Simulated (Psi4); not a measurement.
**r2SCAN/def2-SVP (core potential) run of CH6O3Sn (SMILES C[Sn](O)(O)O)**

What is the vertical ionisation energy of CH6O3Sn at r2SCAN/def2-SVP (core potential)? 

Program for the calculation: Psi4 1.11.

1 further run of the same task is left out (set aside as unsound or not needed). Runs told in other sessions of the task aren't counted.

## Step 1: The structure to begin with

CH6O3Sn has 11 atoms, charge 0, and is taken as a singlet. SMILES: `C[Sn](O)(O)O`. Geometry: relaxed at PBE0-D4/def2-TZVP. This is one conformer, not always the lowest.

Bond lengths: C1–Sn2 2.109 Å, Sn2–O3 1.959 Å, Sn2–O4 1.959 Å, Sn2–O5 1.959 Å, C1–H6 1.089 Å, C1–H7 1.089 Å, C1–H8 1.089 Å, O3–H9 0.961 Å, O4–H10 0.961 Å, O5–H11 0.961 Å. Some angles: C1–Sn2–O3 112.6°, C1–Sn2–O4 112.6°, C1–Sn2–O5 112.6°, O3–Sn2–O4 106.2°, O3–Sn2–O5 106.2°, O4–Sn2–O5 106.2°, Sn2–C1–H6 109.0°, Sn2–C1–H7 109.1°, Sn2–C1–H8 109.0°, Sn2–O3–H9 111.8°.

## Step 2: Energy and gradient at r2SCAN/def2-SVP (core potential)

ch6o3sn.dat reads:

```
memory 2.2 GB

molecule geom {
  0 1
  C
  Sn 1 2.108701
  O 2 1.959427 1 112.55584
  O 2 1.95942 3 106.2045 1 123.62201
  O 2 1.959434 4 106.1926 3 -112.7706
  H 1 1.089022 2 109.04931 4 -32.86773
  H 1 1.08903 6 109.89108 2 -119.48331
  H 1 1.089035 6 109.88951 7 -121.04142
  H 3 0.960904 2 111.82647 4 -6.31833
  H 4 0.960906 2 111.81589 3 106.52736
  H 5 0.960908 2 111.82382 4 106.52137
  symmetry c1
  no_reorient
  no_com
}

set basis def2-SVP
set puream true
set e_convergence 1e-09
set d_convergence 1e-08
set scf_type pk
set dft_radial_points 99
set dft_spherical_points 590

e_tot = gradient('r2scan')
```

On the command line:

```console
$ psi4 ch6o3sn.dat ch6o3sn.out -n 1
```

ch6o3sn.out:

```text
[...]
    !!!  WARNING: ECP capability is in beta. Please check occupations closely.  !!!
[...]
  Running in c1 symmetry.
[...]
  Nuclear repulsion =  302.222059264142729
[...]
  Multiplicity = 1
[...]
  Nalpha       = 29
  Nbeta        = 29
[...]
    Number of basis functions: 112
[...]
   @RKS iter   1:  -480.75854110758723   -1.29928e+00   1.15620e-02 ADIIS/DIIS
[...]
   @RKS iter  11:  -481.45812131733499   -1.38698e-11   7.94061e-09 DIIS
[...]
  @RKS Final Energy:  -481.45812131733499
   => Energetics <=
    Nuclear Repulsion Energy =            302.2220592641427288
    One-Electron Energy =               -1345.0769213258070067
    Two-Electron Energy =                 612.9723811249446044
    DFT Exchange-Correlation Energy =     -51.5756403806152264
    Empirical Dispersion Energy =           0.0000000000000000
    VV10 Nonlocal Energy =                  0.0000000000000000
    Total Energy =                       -481.4581213173349852
[...]
 Multipole Moments:
 ------------------------------------------------------------------------------------
     Multipole            Electronic (a.u.)      Nuclear  (a.u.)        Total (a.u.)
 ------------------------------------------------------------------------------------
 L = 1.  Multiply by 2.5417464519 to convert [e a0] to [Debye]
 Dipole X            :         -0.0015016            0.0020151            0.0005135
 Dipole Y            :          0.0023986           -0.0023204            0.0000782
 Dipole Z            :          0.1924833           -0.2250569           -0.0325736
 Magnitude           :                                                    0.0325777
[...]
  -Total Gradient:
     Atom            X                  Y                   Z
    ------   -----------------  -----------------  -----------------
       1       -0.000007733653    -0.000001220178    -0.001260086279
       2        0.000009237979     0.000002690676     0.008051039140
       3       -0.005378997439     0.011292728334     0.000238090176
       4        0.012517494192    -0.001007239904     0.000199712145
       5       -0.007130044725    -0.010294606965     0.000191148861
       6        0.006010099360     0.000216400490     0.002096863756
       7       -0.002813782962    -0.005308438345     0.002095434340
       8       -0.003188765254     0.005089924858     0.002093207411
       9        0.005088585597     0.000274108387    -0.004556778612
      10       -0.002306224839    -0.004550213973    -0.004552005191
      11       -0.002784753550     0.004271200828    -0.004546719063
[...]
```

It took 43 s on 1 thread of Intel Xeon 6975P-C (Granite Rapids), shared host; peak memory 0.9 GiB.

## Step 3: The doublet cation: the energy at U-r2SCAN/def2-SVP (core potential)

input.in reads:

```
memory 2200 mb

molecule m {
  1 2
  C     -1.634780     0.821450     0.161210
  Sn     0.242220    -0.121540    -0.023890
  O      0.658370    -1.274060     1.505120
  O      1.718000     1.160190    -0.160160
  O      0.358560    -1.259930    -1.614460
  H     -1.512400     1.751180     0.714920
  H     -2.026840     1.031120    -0.832930
  H     -2.314250     0.158830     0.695300
  H      1.532360    -1.093390     1.861260
  H      2.293460     0.964390    -0.904370
  H      0.685300    -2.138250    -1.402000
  units angstrom
  symmetry c1
}

set globals {
  basis                def2-SVP
  reference            uks
  puream               true
  e_convergence        1e-09
  d_convergence        1e-08
  scf_type             pk
  dft_radial_points    99
  dft_spherical_points 590
  maxiter              100
}

e, wfn = energy("r2scan", return_wfn=True)
oeprop(wfn, "MULLIKEN_CHARGES", "WIBERG_LOWDIN_INDICES", "MAYER_INDICES")
```

On the command line:

```console
$ psi4 -n 1 input.in input.out
```

input.out:

```text
[...]
    !!!  WARNING: ECP capability is in beta. Please check occupations closely.  !!!
[...]
  Running in c1 symmetry.
[...]
  Nuclear repulsion =  302.222051701947294
[...]
  Multiplicity = 2
[...]
  Nalpha       = 29
  Nbeta        = 28
[...]
    Number of basis functions: 112
[...]
   @UKS iter   1:  -480.56494402673644   -1.10359e+00   9.73394e-03 ADIIS/DIIS
[...]
   @UKS iter  23:  -481.09946568563566   -1.42109e-12   1.01849e-09 DIIS
[...]
   @S^2 Observed:                7.573287367E-01
[...]
  @UKS Final Energy:  -481.09946568563566
   => Energetics <=
    Nuclear Repulsion Energy =            302.2220517019472936
    One-Electron Energy =               -1331.5944238761171619
    Two-Electron Energy =                 599.4598748515766147
    DFT Exchange-Correlation Energy =     -51.1869683630424177
    Empirical Dispersion Energy =           0.0000000000000000
    VV10 Nonlocal Energy =                  0.0000000000000000
    Total Energy =                       -481.0994656856356642
  UHF NO Occupations:
  HONO-2 :   27  A 1.9989539
  HONO-1 :   28  A 1.9987992
[...]
 Multipole Moments:
 ------------------------------------------------------------------------------------
     Multipole            Electronic (a.u.)      Nuclear  (a.u.)        Total (a.u.)
 ------------------------------------------------------------------------------------
 L = 1.  Multiply by 2.5417464519 to convert [e a0] to [Debye]
 Dipole X            :          0.2437529           -0.2015278            0.0422252
 Dipole Y            :         -0.1198919            0.0980447           -0.0218472
 Dipole Z            :         -0.0253619            0.0208691           -0.0044927
 Magnitude           :                                                    0.0477540
[...]
  Mulliken Charges: (a.u.)
   Center  Symbol    Alpha    Beta     Spin     Total
       1     C     3.23256  3.02739  0.20516 -0.25995
       2    SN    10.44696 10.50011 -0.05315  1.05293
       3     O     4.31748  4.02368  0.29380 -0.34116
       4     O     4.31747  4.02367  0.29380 -0.34114
       5     O     4.31749  4.02368  0.29381 -0.34117
       6     H     0.41917  0.42161 -0.00245  0.15922
       7     H     0.41917  0.42161 -0.00244  0.15922
       8     H     0.41917  0.42161 -0.00244  0.15922
       9     H     0.37018  0.37888 -0.00870  0.25095
      10     H     0.37018  0.37888 -0.00870  0.25095
      11     H     0.37018  0.37888 -0.00870  0.25094
[...]
```

It took 95 s on 1 thread of Intel Xeon 6975P-C (Granite Rapids), shared host; peak memory 0.9 GiB.

## Step 4: What came out

At r2SCAN/def2-SVP (core potential):

```
                                          quantity          value
                     singlet CH6O3Sn: total energy  -481.45812 Eh
                    singlet CH6O3Sn: dipole moment         0.08 D
                      singlet CH6O3Sn: HOMO energy       -6.84 eV
                      singlet CH6O3Sn: LUMO energy       -1.00 eV
                    singlet CH6O3Sn: HOMO–LUMO gap        5.84 eV
         singlet CH6O3Sn: largest force on an atom     0.646 eV/Å
                      doublet cation: total energy  -481.09947 Eh
doublet cation: HOMO energy (highest over α and β)      -13.08 eV
 doublet cation: LUMO energy (lowest over α and β)      -12.66 eV
                              doublet cation: ⟨S²⟩          0.757
vertical ionisation energy (to the doublet cation)       9.760 eV
```

In words: Removing an electron at fixed nuclei costs 9.76 eV (225 kcal/mol). The largest force (singlet CH6O3Sn) is 0.65 eV/Å: the shape isn't a stationary point for this species at this level. −ε(HOMO) before ionisation, 6.84 eV, is 2.92 eV below this ionisation energy. Mulliken charges (doublet cation) run from -0.34 on O5 to +1.05 on Sn2; they depend strongly on the basis.
